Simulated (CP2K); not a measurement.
**GFN2-xTB run of CH5AlBF (SMILES C[B](F)[AlH2])**

What is the energy difference between two shapes of CH5AlBF at GFN2-xTB? 

The calculation is run with CP2K 2026.2.

1 further run of the same task is left out (it didn't finish).

## 1. The structure to begin with

CH5AlBF has 9 atoms, charge 0, and is taken as a singlet. As SMILES, `C[B](F)[AlH2]`. Geometry: a GFN2-xTB relaxation, a rough one for these elements and not checked as a minimum.

Bond lengths: C1–B2 1.588 Å, B2–F3 1.327 Å, B2–Al4 2.111 Å, C1–H5 1.094 Å, C1–H6 1.094 Å, C1–H7 1.087 Å, Al4–H8 1.566 Å, Al4–H9 1.566 Å. Some angles: C1–B2–F3 117.4°, C1–B2–Al4 109.3°, F3–B2–Al4 133.3°, B2–C1–H5 109.2°, B2–C1–H6 109.8°, B2–C1–H7 115.6°, B2–Al4–H8 131.9°, B2–Al4–H9 113.1°, H5–C1–H6 104.9°, H5–C1–H7 108.2°.

## 2. Energy and forces at GFN2-xTB

Input file mol.inp:

```
&FORCE_EVAL
   METHOD QS
   &DFT
      CHARGE 0
      MULTIPLICITY 1
      &QS
         METHOD XTB
         EPS_DEFAULT 1.0E-10
         &XTB
            GFN_TYPE TBLITE
            &TBLITE
               METHOD GFN2
            &END TBLITE
            CHECK_ATOMIC_CHARGES F
         &END XTB
      &END QS
      ! no periodic images
      &POISSON
         PERIODIC NONE
         POISSON_SOLVER ANALYTIC
      &END POISSON
      ! self-consistent field
      &SCF
         SCF_GUESS ATOMIC
         EPS_SCF 1.0E-06
         MAX_SCF 150
         ADDED_MOS 4
         &DIAGONALIZATION
            ALGORITHM STANDARD
         &END DIAGONALIZATION
         &MIXING
            METHOD DIRECT_P_MIXING
            ALPHA 0.4
         &END MIXING
         &SMEAR ON
            METHOD FERMI_DIRAC
            ELECTRONIC_TEMPERATURE [K] 300
         &END SMEAR
      &END SCF
      ! extra output
      &PRINT
         &MOMENTS
            PERIODIC F
            REFERENCE COM
            MAX_MOMENT 1
         &END MOMENTS
         &MO ON
            ENERGIES T
            OCCUPATION_NUMBERS T
            NDIGITS 6
            &EACH
               QS_SCF 0
            &END EACH
            ADD_LAST NUMERIC
         &END MO
         &HIRSHFELD OFF
         &END HIRSHFELD
      &END PRINT
   &END DFT
   &SUBSYS
      ! box in angstrom
      &CELL
         ABC [angstrom] 15.6 16.4 15
         PERIODIC NONE
      &END CELL
      &COORD
         C      7.992045     9.802755     6.641470
         B      8.495715     8.331015     6.962480
         F      9.591815     7.911975     6.343360
         Al     7.182505     7.431515     8.348580
         H      7.000855     9.750755     6.182220
         H      7.840825    10.354215     7.573760
         H      8.637245    10.389525     5.992380
         H      7.168615     6.010475     9.007620
         H      6.008185     8.372265     8.782770
      &END COORD
   &END SUBSYS
   ! extra output
   &PRINT
      &FORCES ON
      &END FORCES
   &END PRINT
&END FORCE_EVAL

&GLOBAL
   PROJECT_NAME mol
   RUN_TYPE ENERGY_FORCE
   PRINT_LEVEL MEDIUM
&END GLOBAL
```

The run is started by

```console
$ OMP_NUM_THREADS=1 cp2k.psmp mol.inp > mol.out
```

What it wrote:

```text
CP2K| version string:                                       CP2K version 2026.2
[...]
 GLOBAL| Method name                                                        CP2K
[...]
 GLOBAL| Run type                                                   ENERGY_FORCE
[...]
                             - Atoms:                                          9
[...]
                             - Spherical basis functions:                     26
[...]
 Number of electrons:                                                         22
[...]
  *** SCF run converged in    15 steps ***
[...]
  Fermi energy:                                                -0.30680456577123
[...]
 TB_DIPOLE| Moment [Debye]         -0.24928638       1.05912659      -0.32117996
 TB_DIPOLE| Derivative [a.u.]       0.00000000       0.00000000       0.00000000
[...]
 ENERGY| Total FORCE_EVAL ( QS ) energy [hartree]            -11.721975172665667
 FORCES| Atomic forces [hartree/bohr]
 FORCES|   Atom     x               y               z               |f|
 FORCES|      1  6.78899188E-05 -7.23940653E-05  3.92763068E-05   1.06735983E-04
 FORCES|      2 -5.73679197E-05  6.10247947E-05  2.84627390E-05   8.84603374E-05
 FORCES|      3 -1.27884064E-04  3.02519474E-05  4.28092577E-05   1.38210516E-04
 FORCES|      4  3.86451950E-05 -1.12020192E-04  4.04885817E-06   1.18567988E-04
 FORCES|      5  1.50342038E-04 -1.16443105E-05  1.49320982E-06   1.50799695E-04
 FORCES|      6 -7.10685994E-05 -1.01369320E-04 -5.06593877E-05   1.33764190E-04
 FORCES|      7 -4.47264703E-05  7.05368210E-05 -3.01586012E-05   8.88000083E-05
 FORCES|      8  2.64820921E-05  5.38181777E-05 -4.85126291E-05   7.71438438E-05
 FORCES|      9  1.76878100E-05  8.17961479E-05  1.32402466E-05   8.47276375E-05
 FORCES| Sum    -1.00559751E-16 -7.02563008E-17 -1.41373187E-16
 FORCES| Total atomic force                                       1.87175291E-16
[...]
```

Wall time 0.22 s (1 thread of Arm Neoverse V2, shared host).

## 3. The distorted shape at the same level

Input file qs.inp:

```
&GLOBAL
    PROJECT_NAME qs
    RUN_TYPE ENERGY_FORCE
    PRINT_LEVEL MEDIUM
&END GLOBAL
&FORCE_EVAL
    METHOD QUICKSTEP
    &DFT
        &QS
            METHOD XTB
            EPS_DEFAULT 1.0E-10
            &XTB
                GFN_TYPE TBLITE
                &TBLITE
                    METHOD GFN2
                &END TBLITE
                CHECK_ATOMIC_CHARGES F
            &END XTB
        &END QS
        &POISSON
            PERIODIC NONE
            POISSON_SOLVER ANALYTIC
        &END POISSON
        ! SCF settings
        &SCF
            SCF_GUESS ATOMIC
            EPS_SCF 1.0E-06
            MAX_SCF 150
            ADDED_MOS 4
            &DIAGONALIZATION
                ALGORITHM STANDARD
            &END DIAGONALIZATION
            &MIXING
                METHOD DIRECT_P_MIXING
                ALPHA 0.4
            &END MIXING
            &SMEAR ON
                METHOD FERMI_DIRAC
                ELECTRONIC_TEMPERATURE [K] 300
            &END SMEAR
        &END SCF
        ! extra output
        &PRINT
            &MOMENTS
                PERIODIC F
                REFERENCE COM
                MAX_MOMENT 1
            &END MOMENTS
            &MO ON
                ENERGIES T
                OCCUPATION_NUMBERS T
                NDIGITS 6
                &EACH
                    QS_SCF 0
                &END EACH
                ADD_LAST NUMERIC
            &END MO
            &HIRSHFELD OFF
            &END HIRSHFELD
        &END PRINT
    &END DFT
    ! atoms, cell and kinds
    &SUBSYS
        ! box in angstrom
        &CELL
            ABC 15.9 16.5 14.9
            PERIODIC NONE
        &END CELL
        &COORD
            C      8.138677     9.821379     6.508401
            B      8.599036     8.422149     6.862113
            F      9.887982     7.921924     6.414359
            Al     7.368610     7.562397     8.259838
            H      7.243388     9.850269     6.021960
            H      8.090283    10.418397     7.577542
            H      8.969658    10.497524     6.034377
            H      7.423760     6.002476     8.878040
            H      6.012018     8.488951     8.876257
        &END COORD
    &END SUBSYS
    &PRINT
        &FORCES ON
        &END FORCES
    &END PRINT
&END FORCE_EVAL
```

The run is started by

```console
$ OMP_NUM_THREADS=1 cp2k.psmp -i qs.inp -o qs.out
```

What it wrote:

```text
CP2K| version string:                                       CP2K version 2026.2
[...]
 GLOBAL| Method name                                                        CP2K
[...]
 GLOBAL| Run type                                                   ENERGY_FORCE
[...]
                             - Atoms:                                          9
[...]
                             - Spherical basis functions:                     26
[...]
 Number of electrons:                                                         22
[...]
  *** SCF run converged in    17 steps ***
[...]
  Fermi energy:                                                -0.32723802809799
[...]
 TB_DIPOLE| Moment [Debye]         -0.50361051       1.92374327      -0.86571109
 TB_DIPOLE| Derivative [a.u.]       0.00000000       0.00000000       0.00000000
[...]
 ENERGY| Total FORCE_EVAL ( QS ) energy [hartree]            -11.686454845996620
 FORCES| Atomic forces [hartree/bohr]
 FORCES|   Atom     x               y               z               |f|
 FORCES|      1  8.26861749E-02  6.76161725E-02  4.64229421E-02   1.16464758E-01
 FORCES|      2  5.50363601E-02 -4.10576430E-02 -8.90544623E-03   6.92389915E-02
 FORCES|      3 -4.69325589E-02  2.25028926E-02  1.40661891E-02   5.39157021E-02
 FORCES|      4 -2.71948597E-02 -1.61077378E-02  2.13415769E-02   3.81376784E-02
 FORCES|      5 -4.21943074E-02  1.00466176E-02 -2.00849247E-02   4.77985178E-02
 FORCES|      6 -1.15450488E-02 -2.69836671E-02 -3.90679033E-02   4.88641741E-02
 FORCES|      7 -3.14120364E-02 -2.33203034E-02  1.76803687E-03   3.91622080E-02
 FORCES|      8  8.90512575E-04  1.63033061E-02 -5.73527617E-03   1.73056117E-02
 FORCES|      9  2.06657636E-02 -8.99963751E-03 -9.80519461E-03   2.45806652E-02
 FORCES| Sum    -9.02056208E-17  4.85722573E-17 -6.93889390E-18
 FORCES| Total atomic force                                       1.02686252E-16
[...]
```

Wall time 0.22 s (1 thread of Arm Neoverse V2, shared host).

## 4. Summary of results

Level: GFN2-xTB.

```
                                                  quantity         value
                                 first shape: total energy  -11.72198 Eh
    first shape: dipole moment (from atomic charges alone)        1.13 D
                                  first shape: HOMO energy     -10.01 eV
                                  first shape: LUMO energy      -7.45 eV
                                first shape: HOMO–LUMO gap       2.55 eV
                     first shape: largest force on an atom    0.008 eV/Å
                             distorted shape: total energy  -11.68645 Eh
distorted shape: dipole moment (from atomic charges alone)        2.17 D
                              distorted shape: HOMO energy     -10.28 eV
                              distorted shape: LUMO energy      -8.01 eV
                            distorted shape: HOMO–LUMO gap       2.28 eV
                 distorted shape: largest force on an atom    5.989 eV/Å
                    energy change with the atoms displaced      0.967 eV
```

In words: With the atoms displaced the energy rises by 0.97 eV (93.3 kJ/mol). The dipole (first shape) comes from point charges on the atoms alone, without atomic dipoles, so it is partial. The dipole (distorted shape) comes from point charges on the atoms alone, without atomic dipoles, so it is partial.
